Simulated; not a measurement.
# B3Ru2: a trial structure relaxed, part 2 of 3

Where does B3Ru2 go from the start given, A-type sesquioxide type (P-3m1, No. 164)?

DFT PBE, scalar-relativistic, plane waves, PAW.

## Step 3: Coarse relaxation

Contents of input.yaml:

```yaml
crystal:
  lattice:
    - [3.2521855671, 0.0, 0.0]
    - [-1.6260927835, 2.8164753189, 0.0]
    - [0.0, 0.0, 5.0598724686]
  atoms:
    - { symbol: B, position: [0.0, 0.0, 0.0] }
    - { symbol: B, position: [0.3333333333, 0.6666666667, 0.645] }
    - { symbol: B, position: [0.6666666667, 0.3333333333, 0.355] }
    - { symbol: Ru, position: [0.3333333333, 0.6666666667, 0.245] }
    - { symbol: Ru, position: [0.6666666667, 0.3333333333, 0.755] }
basis:
  ecutwfc: 420
kpoints:
  mp_grid: { grid: [6, 6, 4] }
hamiltonian:
  xc: pbe
scf:
  occupations: { method: gaussian, width: 0.1 }
  lower_state_search: "off"
output:
  forces: true
  stress: true
  eigenvalues: true
relax:
  adjacent_minimum: "off"
  f_tol: 0.04
  max_steps: 70
  cell: { stress_tol: 0.4 }
```

The run is started by

```bash
dft run input.yaml --threads 1 --pin off --max-ram 2560MiB --backend cpu --events-out ev --progress --plain --runs-dir out
```

The log of the run:

```text
Warning: RAYON_NUM_THREADS=1 ignored (pool sized by the plan → 1); use --threads N
Engine: dft, x86_64-unknown-linux-gnu
Pseudopotentials: kind: paw
Pseudopotential: B, paw, valence charge 3, recommended cutoff 420 eV (normal), B.paw
Pseudopotential: Ru, paw, valence charge 16, recommended cutoff 420 eV (normal), Ru.paw
Functional definition: PBE
  parameter kappa = 0.804
  parameter beta = 0.06672455060314922
  exchange = pbe_x(kappa = kappa, mu = beta*pi^2/3)
  correlation = pbe_c(beta = beta)
Crystal: 5 atoms, lattice volume = 46.347 Å³
Basis set: ecut = 420 eV, 905 PW (Γ), exchange–correlation on 48×48×72 points (8 copies of the dense FFT grid, shifted against one another)
Bands: 26, of which v1, the nominal top of the filled ones, is band 21 counted from 1 (20 counted from 0)
Symmetry: 12 space group operations
Space group: P-3m1 (ITA 164), of the structure as read, at distance tolerance 3.6e-5 Å
k-points: 24 of 144
Non-local potential: B, projectors of the file, l = 0: 2, l = 1: 2, l = 2: 1
Non-local potential: Ru, projectors of the file, l = 0: 3, l = 1: 2, l = 2: 2, l = 3: 1
PAW form: soft (Blöchl's): semilocal exchange-correlation on the pseudo side does not see the compensation charge
PAW one-centre angular grid: B, 110 points (default); XC on 64 Gauss nodes
PAW one-centre angular grid: Ru, 590 points (default); XC on 64 Gauss nodes
Initial density: superposition of atomic densities (neutral atoms: chi_scale 0, normalization atom), corrected by the library's trained network
Initial wavefunctions: pseudopotential atomic-orbital guess
Functional: x = pbe(κ = 0.804, μ = 0.2195149727645171), c = pbe(β = 0.06672455060314922)
SCF iter   1: F=—  HF=-12221.826965 eV  |F-HF|=—  |Δ(HF+E_count)|=         —  Δρ=1.41e-2  dr2=7.99e-2  ethr=1.77e-3  ⟨swp⟩=5.5  Hψ=2567  notcnv=0
preconditioner: auto → Resta (q_TF=auto, 2.673 Å⁻¹)  ε∞=12.7  [insulator: Δε(μ)=0.186 eV  Ē_g=7.977 eV  σ=0.100 eV  W_gap=0.58  n_scr=22 (ndim 8)  ℏωp=27.3 eV  f_vac=0.000  D(μ)=1.48/eV (n_scr^D=8)  ε∞_Penn≈12.7]
SCF iter   2: F=—  HF=-12221.810601 eV  |F-HF|=—  |Δ(HF+E_count)|=   1.64e-2  Δρ=6.99e-3  dr2=1.72e-2  ethr=1.95e-4  ⟨swp⟩=1.0  Hψ=816  notcnv=0
SCF iter   3: F=—  HF=-12221.805973 eV  |F-HF|=—  |Δ(HF+E_count)|=   4.63e-3  Δρ=9.60e-4  dr2=2.65e-4  ethr=4.20e-5  ⟨swp⟩=2.4  Hψ=957  notcnv=0
SCF iter   4: F=—  HF=-12221.805953 eV  |F-HF|=—  |Δ(HF+E_count)|=   1.96e-5  Δρ=1.33e-4  dr2=6.61e-6  ethr=6.47e-7  ⟨swp⟩=2.1  Hψ=1004  notcnv=0
SCF iter   5: F=—  HF=-12221.805959 eV  |F-HF|=—  |Δ(HF+E_count)|=   5.85e-6  Δρ=3.78e-5  dr2=8.52e-7  ethr=1.61e-8  ⟨swp⟩=2.3  Hψ=936  notcnv=0
SCF iter   6: F=-12221.805959 eV  HF=-12221.805959 eV  |F-HF|=3.54e-9  |Δ(HF+E_count)|=   3.05e-7  Δρ=1.27e-5  dr2=5.49e-8  ethr=2.44e-10  ⟨swp⟩=6.2  Hψ=2911  notcnv=0
SCF 1 converged in 6 iterations: F = -12221.805959 eV  dr2 = 5.49e-8
relax step   1: F+E_penalty+E_count = -12221.80595937 eV  Δ(F+E_penalty+E_count) = +0.000e0 eV  max|allowed force component| = 2.757e0 eV/Å  Δτ_max = 0.0000 Å  P = +41.764 GPa  Ω = 46.347 Å³  (6 SCF iters, dr2 threshold 1.00e-7 eV, accepted)
Crystal: 5 atoms, lattice volume = 50.504 Å³
Basis set: ecut = 420 eV, 977 PW (Γ), exchange–correlation on 48×48×72 points (8 copies of the dense FFT grid, shifted against one another)
Initial density: handed on by an earlier stage of this run
Initial wavefunctions: those handed on with the density
iter 1 solved again at ethr=1.05e-3 eV; its pass at ethr=3.10e-3 eV (dr2=4.31e-1 eV) is discarded
SCF iter   1: F=—  HF=-12222.825708 eV  |F-HF|=—  |Δ(HF+E_count)|=         —  Δρ=2.40e-2  dr2=4.36e-1  ethr=1.05e-3  ⟨swp⟩=1.0  Hψ=3580  notcnv=0
preconditioner: auto → Kerker (q_TF=auto, 2.635 Å⁻¹)  [metal: Δε(μ)=0.094 eV  Ē_g=7.326 eV  σ=0.100 eV  W_gap=0.48  n_scr=22 (ndim 8)  ℏωp=26.1 eV  f_vac=0.001  D(μ)=2.51/eV (n_scr^D=22)]
SCF iter   2: F=—  HF=-12222.760147 eV  |F-HF|=—  |Δ(HF+E_count)|=   6.56e-2  Δρ=1.21e-2  dr2=1.08e-1  ethr=1.05e-3  ⟨swp⟩=2.0  Hψ=755  notcnv=0
SCF iter   3: F=—  HF=-12222.736779 eV  |F-HF|=—  |Δ(HF+E_count)|=   2.34e-2  Δρ=1.91e-3  dr2=2.15e-3  ethr=2.64e-4  ⟨swp⟩=2.0  Hψ=967  notcnv=0
SCF iter   4: F=—  HF=-12222.736453 eV  |F-HF|=—  |Δ(HF+E_count)|=   3.26e-4  Δρ=3.93e-4  dr2=7.25e-5  ethr=5.24e-6  ⟨swp⟩=2.1  Hψ=988  notcnv=0
SCF iter   5: F=—  HF=-12222.736468 eV  |F-HF|=—  |Δ(HF+E_count)|=   1.49e-5  Δρ=1.11e-4  dr2=7.48e-6  ethr=1.77e-7  ⟨swp⟩=2.1  Hψ=906  notcnv=0
SCF iter   6: F=—  HF=-12222.736472 eV  |F-HF|=—  |Δ(HF+E_count)|=   4.20e-6  Δρ=3.95e-5  dr2=1.37e-6  ethr=1.82e-8  ⟨swp⟩=2.0  Hψ=909  notcnv=0
SCF iter   7: F=-12222.736472 eV  HF=-12222.736472 eV  |F-HF|=2.73e-8  |Δ(HF+E_count)|=   1.32e-7  Δρ=1.05e-5  dr2=6.57e-8  ethr=1.22e-9  ⟨swp⟩=5.4  Hψ=2400  notcnv=0
SCF 2 converged in 7 iterations: F = -12222.736472 eV  dr2 = 6.57e-8
relax step   2: F+E_penalty+E_count = -12222.73647245 eV  Δ(F+E_penalty+E_count) = -9.305e-1 eV  max|allowed force component| = 1.423e0 eV/Å  Δτ_max = 0.0468 Å  P = +9.098 GPa  Ω = 50.504 Å³  energy of the carried Pulay correction = -5.020e-3 eV  (7 SCF iters, dr2 threshold 5.00e-7 eV, accepted)
Crystal: 5 atoms, lattice volume = 51.055 Å³
Basis set: ecut = 420 eV, 983 PW (Γ), exchange–correlation on 48×48×72 points (8 copies of the dense FFT grid, shifted against one another)
iter 1 solved again at ethr=3.03e-4 eV; its pass at ethr=3.10e-3 eV (dr2=1.24e-1 eV) is discarded
SCF iter   1: F=—  HF=-12223.023531 eV  |F-HF|=—  |Δ(HF+E_count)|=         —  Δρ=1.46e-2  dr2=1.26e-1  ethr=3.03e-4  ⟨swp⟩=1.0  Hψ=3645  notcnv=0
preconditioner: auto → Kerker (q_TF=auto, 2.630 Å⁻¹)  [metal: Δε(μ)=0.072 eV  Ē_g=7.212 eV  σ=0.100 eV  W_gap=0.39  n_scr=22 (ndim 8)  ℏωp=26.0 eV  f_vac=0.001  D(μ)=2.46/eV (n_scr^D=22)]
SCF iter   2: F=—  HF=-12223.005542 eV  |F-HF|=—  |Δ(HF+E_count)|=   1.80e-2  Δρ=8.19e-3  dr2=4.04e-2  ethr=3.03e-4  ⟨swp⟩=1.0  Hψ=624  notcnv=0
SCF iter   3: F=—  HF=-12222.996851 eV  |F-HF|=—  |Δ(HF+E_count)|=   8.69e-3  Δρ=8.05e-4  dr2=4.60e-4  ethr=9.86e-5  ⟨swp⟩=2.0  Hψ=801  notcnv=0
SCF iter   4: F=—  HF=-12222.996794 eV  |F-HF|=—  |Δ(HF+E_count)|=   5.72e-5  Δρ=1.89e-4  dr2=1.93e-5  ethr=1.12e-6  ⟨swp⟩=2.0  Hψ=952  notcnv=0
SCF iter   5: F=—  HF=-12222.996790 eV  |F-HF|=—  |Δ(HF+E_count)|=   3.52e-6  Δρ=3.84e-5  dr2=1.42e-6  ethr=4.72e-8  ⟨swp⟩=2.0  Hψ=1039  notcnv=0
SCF iter   6: F=-12222.996790 eV  HF=-12222.996790 eV  |F-HF|=2.53e-8  |Δ(HF+E_count)|=   3.43e-7  Δρ=1.18e-5  dr2=8.84e-8  ethr=1.22e-9  ⟨swp⟩=5.9  Hψ=2569  notcnv=0
SCF 3 converged in 6 iterations: F = -12222.996790 eV  dr2 = 8.84e-8
relax step   3: F+E_penalty+E_count = -12222.99679005 eV  Δ(F+E_penalty+E_count) = -2.603e-1 eV  max|allowed force component| = 7.767e-1 eV/Å  Δτ_max = 0.0800 Å  P = +2.457 GPa  Ω = 51.055 Å³  energy of the carried Pulay correction = -5.653e-3 eV  (6 SCF iters, dr2 threshold 5.00e-7 eV, accepted)
[... from here on, the SCF cycles and remarks between the steps are left out ...]
relax step   4: F+E_penalty+E_count = -12223.08535153 eV  Δ(F+E_penalty+E_count) = -8.856e-2 eV  max|allowed force component| = 5.365e-1 eV/Å  Δτ_max = 0.0948 Å  P = +1.438 GPa  Ω = 50.916 Å³  energy of the carried Pulay correction = -5.494e-3 eV  (6 SCF iters, dr2 threshold 5.00e-7 eV, accepted)
relax step   5: F+E_penalty+E_count = -12223.12595295 eV  Δ(F+E_penalty+E_count) = -4.060e-2 eV  max|allowed force component| = 5.245e-1 eV/Å  Δτ_max = 0.0421 Å  P = -0.566 GPa  Ω = 51.276 Å³  energy of the carried Pulay correction = -5.905e-3 eV  (6 SCF iters, dr2 threshold 5.00e-7 eV, accepted)
relax step   6: F+E_penalty+E_count = -12223.38149850 eV  Δ(F+E_penalty+E_count) = -2.555e-1 eV  max|allowed force component| = 9.423e-1 eV/Å  Δτ_max = 0.1992 Å  P = -2.642 GPa  Ω = 52.129 Å³  energy of the carried Pulay correction = -6.867e-3 eV  (7 SCF iters, dr2 threshold 5.00e-7 eV, accepted)
relax step   7: F+E_penalty+E_count = -12223.51809914 eV  Δ(F+E_penalty+E_count) = -1.366e-1 eV  max|allowed force component| = 1.624e0 eV/Å  Δτ_max = 0.1972 Å  P = -0.917 GPa  Ω = 52.754 Å³  energy of the carried Pulay correction = -7.562e-3 eV  (7 SCF iters, dr2 threshold 5.00e-7 eV, accepted)
relax step   8: F+E_penalty+E_count = -12224.02566148 eV  Δ(F+E_penalty+E_count) = -5.076e-1 eV  max|allowed force component| = 8.533e-1 eV/Å  Δτ_max = 0.0218 Å  P = -5.742 GPa  Ω = 52.945 Å³  energy of the carried Pulay correction = -7.773e-3 eV  (6 SCF iters, dr2 threshold 5.00e-7 eV, accepted)
relax step   9: F+E_penalty+E_count = -12224.67055465 eV  Δ(F+E_penalty+E_count) = -6.449e-1 eV  max|allowed force component| = 4.560e-1 eV/Å  Δτ_max = 0.0459 Å  P = -6.315 GPa  Ω = 51.735 Å³  energy of the carried Pulay correction = -6.425e-3 eV  (7 SCF iters, dr2 threshold 5.00e-7 eV, accepted)
relax step  10: F+E_penalty+E_count = -12225.18848121 eV  Δ(F+E_penalty+E_count) = -5.179e-1 eV  max|allowed force component| = 3.924e-1 eV/Å  Δτ_max = 0.0447 Å  P = -2.797 GPa  Ω = 50.004 Å³  energy of the carried Pulay correction = -4.439e-3 eV  (6 SCF iters, dr2 threshold 5.00e-7 eV, accepted)
relax step  11: F+E_penalty+E_count = -12225.38811409 eV  Δ(F+E_penalty+E_count) = -1.996e-1 eV  max|allowed force component| = 5.771e-1 eV/Å  Δτ_max = 0.0266 Å  P = -2.547 GPa  Ω = 49.233 Å³  energy of the carried Pulay correction = -3.531e-3 eV  (6 SCF iters, dr2 threshold 5.00e-7 eV, accepted)
relax step  12: F+E_penalty+E_count = -12225.15972909 eV  Δ(F+E_penalty+E_count) = +2.284e-1 eV  max|allowed force component| = 2.040e0 eV/Å  Δτ_max = 0.1210 Å  P = +17.663 GPa  Ω = 45.857 Å³  energy of the carried Pulay correction = +6.219e-4 eV  (6 SCF iters, dr2 threshold 5.00e-7 eV, rejected (line search))
relax step  13: F+E_penalty+E_count = -12225.47629033 eV  Δ(F+E_penalty+E_count) = -8.818e-2 eV  max|allowed force component| = 3.684e-1 eV/Å  Δτ_max = 0.0334 Å  P = -1.362 GPa  Ω = 48.619 Å³  energy of the carried Pulay correction = -2.798e-3 eV  (9 SCF iters, accepted)
relax step  14: F+E_penalty+E_count = -12225.53988401 eV  Δ(F+E_penalty+E_count) = -6.359e-2 eV  max|allowed force component| = 1.217e-1 eV/Å  Δτ_max = 0.0397 Å  P = +0.040 GPa  Ω = 47.949 Å³  energy of the carried Pulay correction = -1.987e-3 eV  (6 SCF iters, dr2 threshold 5.00e-7 eV, accepted)
relax step  15: F+E_penalty+E_count = -12225.54357541 eV  Δ(F+E_penalty+E_count) = -3.691e-3 eV  max|allowed force component| = 1.973e-1 eV/Å  Δτ_max = 0.0051 Å  P = -1.056 GPa  Ω = 47.699 Å³  energy of the carried Pulay correction = -1.682e-3 eV  (6 SCF iters, dr2 threshold 5.00e-7 eV, accepted)
relax step  16: F+E_penalty+E_count = -12225.54691942 eV  Δ(F+E_penalty+E_count) = -3.344e-3 eV  max|allowed force component| = 8.053e-3 eV/Å  Δτ_max = 0.0063 Å  P = +0.448 GPa  Ω = 47.562 Å³  energy of the carried Pulay correction = -1.513e-3 eV  (6 SCF iters, dr2 threshold 5.00e-7 eV, accepted)
relax step  17: F+E_penalty+E_count = -12225.54677656 eV  Δ(F+E_penalty+E_count) = +1.429e-4 eV  max|allowed force component| = 5.036e-3 eV/Å  Δτ_max = 0.0003 Å  P = -0.398 GPa  Ω = 47.701 Å³  energy of the carried Pulay correction = -1.684e-3 eV  (6 SCF iters, dr2 threshold 5.00e-7 eV, accepted)
relax step  18: F+E_penalty+E_count = -12225.54692953 eV  Δ(F+E_penalty+E_count) = -1.530e-4 eV  max|allowed force component| = 1.066e-3 eV/Å  Δτ_max = 0.0003 Å  P = -0.005 GPa  Ω = 47.640 Å³  energy of the carried Pulay correction = -1.609e-3 eV  (6 SCF iters, dr2 threshold 5.00e-7 eV, accepted)
relax step  19: F+E_penalty+E_count = -12225.66684576 eV  Δ(F+E_penalty+E_count) = -1.199e-1 eV  max|allowed force component| = 3.134e-2 eV/Å  Δτ_max = 0.0000 Å  P = +2.958 GPa  Ω = 47.640 Å³  stress off target by 8.32e0 GPa  SCF on the basis re-selected at this cell (its energy is not comparable with the rows above)  (6 SCF iters)
relax step  20: F+E_penalty+E_count = -12225.67950677 eV  Δ(F+E_penalty+E_count) = -1.266e-2 eV  max|allowed force component| = 2.674e-1 eV/Å  Δτ_max = 0.0326 Å  P = +4.467 GPa  Ω = 46.964 Å³  energy of the carried Pulay correction = +4.910e-4 eV  (6 SCF iters, dr2 threshold 5.00e-7 eV, accepted)
relax step  21: F+E_penalty+E_count = -12225.70977168 eV  Δ(F+E_penalty+E_count) = -3.026e-2 eV  max|allowed force component| = 2.061e-2 eV/Å  Δτ_max = 0.0148 Å  P = +0.602 GPa  Ω = 47.719 Å³  energy of the carried Pulay correction = -2.547e-4 eV  (6 SCF iters, dr2 threshold 5.00e-7 eV, accepted)
relax step  22: F+E_penalty+E_count = -12225.70991083 eV  Δ(F+E_penalty+E_count) = -1.392e-4 eV  max|allowed force component| = 3.661e-3 eV/Å  Δτ_max = 0.0002 Å  P = +0.026 GPa  Ω = 47.800 Å³  energy of the carried Pulay correction = -3.587e-4 eV  (6 SCF iters, dr2 threshold 5.00e-7 eV, accepted)
iter 1 solved again at ethr=2.54e-8 eV; its pass at ethr=3.10e-3 eV (dr2=1.04e-5 eV) is discarded
SCF iter   1: F=—  HF=-12225.710363 eV  |F-HF|=—  |Δ(HF+E_count)|=         —  Δρ=1.44e-4  dr2=8.48e-7  ethr=2.54e-8  ⟨swp⟩=3.8  Hψ=4490  notcnv=0
preconditioner: auto → none  [insulator: Δε(μ)=0.188 eV  Ē_g=7.608 eV  σ=0.100 eV  W_gap=0.59  n_scr=10 (ndim 8)  ℏωp=26.9 eV  f_vac=0.000  D(μ)=2.12/eV (n_scr^D=22)  ε∞_Penn≈13.5]
SCF iter   2: F=—  HF=-12225.710379 eV  |F-HF|=—  |Δ(HF+E_count)|=   1.58e-5  Δρ=6.79e-5  dr2=1.49e-7  ethr=2.07e-9  ⟨swp⟩=2.1  Hψ=1074  notcnv=0
SCF iter   3: F=—  HF=-12225.710382 eV  |F-HF|=—  |Δ(HF+E_count)|=   2.74e-6  Δρ=9.93e-6  dr2=6.49e-9  ethr=3.64e-10  ⟨swp⟩=2.3  Hψ=860  notcnv=0
iter 4 did not close the SCF: its close was put off for the readings that it lacked (scf_convergence_deferred on its scf_iter line)
SCF iter   4: F=-12225.710382 eV  HF=-12225.710382 eV  |F-HF|=1.60e-9  |Δ(HF+E_count)|=   5.94e-8  Δρ=1.51e-6  dr2=2.31e-9  ethr=1.58e-11  ⟨swp⟩=2.0  Hψ=921  notcnv=0
iter 5 did not close the SCF: its close was put off for the readings that it lacked (scf_convergence_deferred on its scf_iter line)
SCF iter   5: F=-12225.710382 eV  HF=-12225.710382 eV  |F-HF|=3.64e-12  |Δ(HF+E_count)|=  1.16e-10  Δρ=2.71e-7  dr2=1.36e-11  ethr=5.65e-12  ⟨swp⟩=2.0  Hψ=824  notcnv=0
SCF iter   6: F=-12225.710382 eV  HF=-12225.710382 eV  |F-HF|=3.64e-12  |Δ(HF+E_count)|=  3.64e-12  Δρ=4.86e-8  dr2=2.06e-13  ethr=1.00e-12  ⟨swp⟩=2.0  Hψ=1623  notcnv=0
SCF 23 converged in 6 iterations: F = -12225.710382 eV  dr2 = 2.06e-13
relax step  23: F+E_penalty+E_count = -12225.71038203 eV  Δ(F+E_penalty+E_count) = -4.712e-4 eV  max|allowed force component| = 2.921e-3 eV/Å  Δτ_max = 0.0000 Å  P = +0.026 GPa  Ω = 47.800 Å³  stress off target by 4.45e-2 GPa  SCF on the basis re-selected at this cell (its energy is not comparable with the rows above)  (6 SCF iters)
basis re-selected at this cell: Δ(F+E_penalty+E_count) = -4.712e-4 eV, ΔP = -0.001 GPa vs the last step (what re-selecting the basis moved, of the pressure what is left beyond the Pulay correction that the steps carried, after the strain that the cell walked since its last selection, with what the two solves' SCF thresholds leave and, on support functions, any second-order correction that the steps lacked; it is no measure of the basis error at this ecutwfc). This SCF's stress stands 4.45e-2 GPa from its target on what of the cell is left free (relax.cell.stress_tol is 4.00e-1 GPa) and its largest allowed force component is 2.92e-3 eV/Å (relax.f_tol is 4.00e-2 eV/Å): within both
SCF converged after 6 iterations
Free energy (F): -12225.710382 eV
Harris-Foulkes:  -12225.710382 eV  (|F-HF|=3.64e-12)
Internal energy: -12225.699781 eV  (E = F + TS)
E sigma→0 (E₀):  -12225.705081 eV
Entropy (-TS):   -0.010601 eV (-2.120 meV/atom)
Fermi energy:    18.118126 eV
--- Per-component energies (eV) ---
  E_band       = -190.235794
  E_kinetic    = 1173.231087
  E_local      = -3276.605682  (includes V_loc(G=0)·N_el)
  E_nonlocal   = 722.053571
  E_hartree    = 1118.011357
  E_xc         = -477.936564
  E_vxc        = -593.612423  (∫ρ·V_xc dr)
  E_paw        = -7157.428718  (= ΣΔE_a)
  E_vpaw       = -451.324623  (= ΣTr[D̂ρ^β])
  E_aug_tail   = -0.000425  (compensation charges beyond the density's cutoff)
  E_ewald      = -4327.024406
  E_smearing   = -0.010601  (= −TS)
  E_closure    = -0.000000  (closes the sum)
  Σ components = -12225.710382   (vs F -12225.710382, Δ=0.00e0)
--- Forces (eV/Å), atoms counted from 1 ---
  atom   1  B      0.00000000    -0.00000000     0.00000000
  atom   2  B     -0.00000000    -0.00000000    -0.00028057
  atom   3  B      0.00000000     0.00000000     0.00028057
  atom   4  Ru    -0.00000000    -0.00000000    -0.00292146
  atom   5  Ru     0.00000000     0.00000000     0.00292146
  max |Σ_I F_I| component: 8.67e-18 eV/Å
--- Stress (GPa, compression-positive) ---
        0.016024       0.000000      -0.000000
        0.000000       0.016024      -0.000000
       -0.000000       0.000000       0.044517
  P = ⅓ Tr σ = 0.0255 GPa (0.255 kbar)
--- Band table (eV; the first three rows and the last of 24) ---
  k-point 0: bands = ["-55.1266", "-55.1196", "-25.3666", "-25.2694", "-24.9111", "-24.9111", "-24.9042", "-24.9042", "4.7718", "8.4725", "10.0433", "13.1344", "14.2143", "14.3848", "14.3848", "14.7045", "14.7045", "15.9073", "15.9073", "16.7800", "16.7800", "19.1157", "20.7421", "20.7421", "22.7131", "23.4460"]
  k-point 1: bands = ["-55.1264", "-55.1197", "-25.3612", "-25.2750", "-24.9107", "-24.9107", "-24.9046", "-24.9046", "4.9031", "7.8494", "10.6985", "12.9560", "14.1113", "14.1113", "14.3497", "15.0420", "15.0420", "16.0133", "16.0133", "16.7277", "16.7277", "19.0413", "20.2240", "20.2240", "22.6723", "24.1592"]
  k-point 2: bands = ["-55.1263", "-55.1199", "-25.3549", "-25.2813", "-24.9102", "-24.9102", "-24.9051", "-24.9051", "5.0637", "7.3742", "11.2247", "12.7468", "13.9713", "13.9713", "14.4734", "15.2042", "15.2042", "16.4142", "16.4142", "16.4256", "16.4256", "18.9616", "19.8188", "19.8188", "22.6286", "25.0273"]
  k-point 23: bands = ["-55.0785", "-55.0785", "-25.2602", "-25.2602", "-25.1663", "-25.1517", "-25.1517", "-25.1499", "9.4797", "9.4797", "10.4307", "10.9032", "12.9132", "12.9132", "13.5297", "13.7780", "13.7780", "14.8686", "17.4369", "17.4369", "18.5346", "19.6177", "19.6177", "20.2738", "23.2603", "23.2603"]
--- Relaxed structure (21 steps of the walk, 20 accepted, 2 SCFs on fresh bases) ---
  F+E_penalty+E_count = -12225.71038203 eV   max|allowed force component| = 2.921e-3 eV/Å   (the final SCF, on the basis selected at the relaxed cell)
  cell:  # Å, volume = 47.8001 Å³
    - [2.932111596067583, -2.602647294629625e-11, 1.7760353162781204e-17]
    - [-1.466055798011252, 2.539283128938477, -1.776035316278127e-17]
    - [2.763222459077465e-17, -1.595347230611905e-17, 6.420032198961108]
  atoms:
    - { symbol: B, position: [5.303935689250114e-34, -3.781247670669922e-34, -1.9209718301500802e-18] }
    - { symbol: B, position: [0.3333333333333333, 0.6666666666666667, 0.5542250352639153] }
    - { symbol: B, position: [0.6666666666666667, 0.33333333333333337, 0.44577496473608474] }
    - { symbol: Ru, position: [0.3333333333333333, 0.6666666666666667, 0.2188034856961131] }
    - { symbol: Ru, position: [0.6666666666666667, 0.33333333333333337, 0.781196514303887] }
```

Run time: 52 s. Hardware: 1 thread of Intel Xeon Platinum 8259CL at 2.50GHz (Skylake/Cascade Lake), shared host; peak memory 0.41 GiB.

Step by step:

| step | E - E(step 1) (eV/cell) | largest force component (eV/Å) | pressure (GPa) | volume (Å³) |
| --- | --- | --- | --- | --- |
| 1 | 0.0000 | 2.7567 | 41.76 | 46.35 |
| 2 | -0.9305 | 1.4234 | 9.10 | 50.50 |
| 3 | -1.1908 | 0.7767 | 2.46 | 51.05 |
| 4 | -1.2794 | 0.5365 | 1.44 | 50.92 |
| 5 | -1.3200 | 0.5245 | -0.57 | 51.28 |
| 6 | -1.5755 | 0.9423 | -2.64 | 52.13 |
| 7 | -1.7121 | 1.6239 | -0.92 | 52.75 |
| 8 | -2.2197 | 0.8533 | -5.74 | 52.95 |
| 9 | -2.8646 | 0.4560 | -6.32 | 51.73 |
| 10 | -3.3825 | 0.3924 | -2.80 | 50.00 |
| 11 | -3.5822 | 0.5771 | -2.55 | 49.23 |
| 12 | -3.3538 | 2.0401 | 17.66 | 45.86 |
| 13 | -3.6703 | 0.3684 | -1.36 | 48.62 |
| 14 | -3.7339 | 0.1217 | 0.04 | 47.95 |
| 15 | -3.7376 | 0.1973 | -1.06 | 47.70 |
| 16 | -3.7410 | 0.0081 | 0.45 | 47.56 |
| 17 | -3.7408 | 0.0050 | -0.40 | 47.70 |
| 18 | -3.7410 | 0.0011 | 0.00 | 47.64 |
| 19 | -3.8609 | 0.0313 | 2.96 | 47.64 |
| 20 | -3.8735 | 0.2674 | 4.47 | 46.96 |
| 21 | -3.9038 | 0.0206 | 0.60 | 47.72 |
| 22 | -3.9040 | 0.0037 | 0.03 | 47.80 |
| 23 | -3.9044 | 0.0029 | 0.03 | 47.80 |

Step 1 is the start. Steps 19, 23 each repeat the geometry before them on a plane-wave basis chosen anew, so the energy can jump there without any move. Step 12 was tried and not accepted.

|  | before | after | change |
| --- | --- | --- | --- |
| a (Å) | 3.252 | 2.932 | -9.8 % |
| b (Å) | 3.252 | 2.932 | -9.8 % |
| c (Å) | 5.060 | 6.420 | +26.9 % |
| volume (Å³/atom) | 9.27 | 9.56 | +3.1 % |
| shortest distance (Å) | 1.958 | 1.830 | -6.5 % |
| space group (0.01 Å) | P-3m1 | P-3m1 | same |

Forces and stress were held to the start's 12 operations: a distortion of lower symmetry was not tested.

(Part 2 of 3 ends here.)
